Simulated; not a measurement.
# CdAg: a line through an energy map

Aim: follow the energy of CdAg (Pm-3m, No. 221; 2 atoms in the cell) along one coordinate, strain +e along z and -e/2 along x and y, with the other held at strain +e along x and -e along y = −7.3 %.

Computed with an electronic-structure code (DFT PBE, scalar-relativistic, plane waves, PAW, unless a step's input says otherwise).

## (1) The starting structure

It takes space group Pm-3m (No. 221, cubic). Conventional cell: a = 3.388 Å, b = 3.388 Å, c = 3.388 Å, α = 90.00°, β = 90.00°, γ = 90.00°. Cd (site symmetry m-3m) has 8 Ag at 2.93 Å as nearest neighbours. Ag (site symmetry m-3m) is surrounded by 8 Cd at 2.93 Å.

Coordinates:

```xyz
2
Lattice="3.3879 0.0000 0.0000 0.0000 3.3879 0.0000 0.0000 0.0000 3.3879" Properties=species:S:1:pos:R:3 pbc="T T T"
Cd    1.6940    1.6940    1.6940
Ag    0.0000    0.0000    0.0000
```

This cell was relaxed beforehand with the same method: volume 19.44 Å³/atom, gap on the mesh none (metal).

## (2) The scan

The energy is mapped over two homogeneous strains (x along [1 0 0], y along [0 1 0], z along [0 0 1] of the conventional cell).

- strain +e along x and -e along y: 7 values from −11.0 to 11.0 %
- strain +e along z and -e/2 along x and y: 7 values from −15 to 15 %

Nothing else is relaxed (symmetry fixes all fractional coordinates). Energies count from the relaxed crystal. Points are written as (first, second).

## (3) Point (−7.3 %, −15 %)

The input, input.yaml:

```yaml
crystal:
  lattice:
    - [3.3936650369, 0.0, 0.0]
    - [0.0, 3.8903319975, 0.0]
    - [0.0, 0.0, 2.8797197578]
  atoms:
    - { symbol: Cd, position: [0.5, 0.5, 0.5] }
    - { symbol: Ag, position: [0.0, 0.0, 0.0] }
basis:
  ecutwfc: 420
kpoints:
  mp_grid: { grid: [14, 14, 14] }
hamiltonian:
  xc: pbe
scf:
  occupations: { method: gaussian, width: 0.15 }
output:
  forces: true
  stress: true
  eigenvalues: true
```

The run is started by

```console
$ dft run input.yaml --threads 1 --pin off --max-ram 2048MiB --backend cpu --events-out ev --progress --plain --runs-dir out
```

The session goes on with these runs: the other points of the line.

What does the calculation give? Wanted: for each run, strain +e along z and -e/2 along x and y; energy; slope; pressure.

**Answer**, as computed:

| strain +e along z and -e/2 along x and y (%) | step | energy (meV/atom) | slope (meV/atom per %) | pressure (GPa) |
| --- | --- | --- | --- | --- |
| −15 | 3 | 43.2 | −12.1 | 3.02 |
| −10 | 4 | 6.2 | −3.1 | 1.07 |
| −5 | 5 | 0.7 | −0.2 | 0.47 |
| 0 | 6 | 3.9 | 1.5 | 0.42 |
| 5 | 7 | 10.8 | 1.8 | 0.84 |
| 10 | 8 | 23.2 | 2.8 | 1.69 |
| 15 | 9 | 40.7 | 4.4 | 2.93 |

Energies count from the relaxed crystal. Slopes come from the forces and the stress, not from differences of energies.

What this shows: Along the line the energy is lowest at −5 %, 0.7 meV/atom from the zero. A fit to energies and slopes at the lowest point and its two neighbours puts the minimum at −4.2 %, with a curvature of about 0.31 meV/atom per %². Divided by the reference volume, that is a stiffness of about 25 GPa for this pattern of strain. The well is lopsided: two grid steps out, the energy rises by 42.5 meV/atom towards smaller values and 10.1 meV/atom towards larger ones. The highest point, at −15 %, lies 42.5 meV/atom above the lowest. This is one cut through a surface in two coordinates; the map's lowest point lies off it.

Run times: 9 timed runs behind this (inputs of 2 atoms) needed 28 s to 12 min of wall time each (median 29 s), on one thread of Arm Neoverse N1. Among them: PBE single point (7 runs), 28 to 41 s each; PBE cell relaxation, 30 s. The times give a sense of scale, and aren't a controlled comparison. The hosts were shared, and the program was a development build.
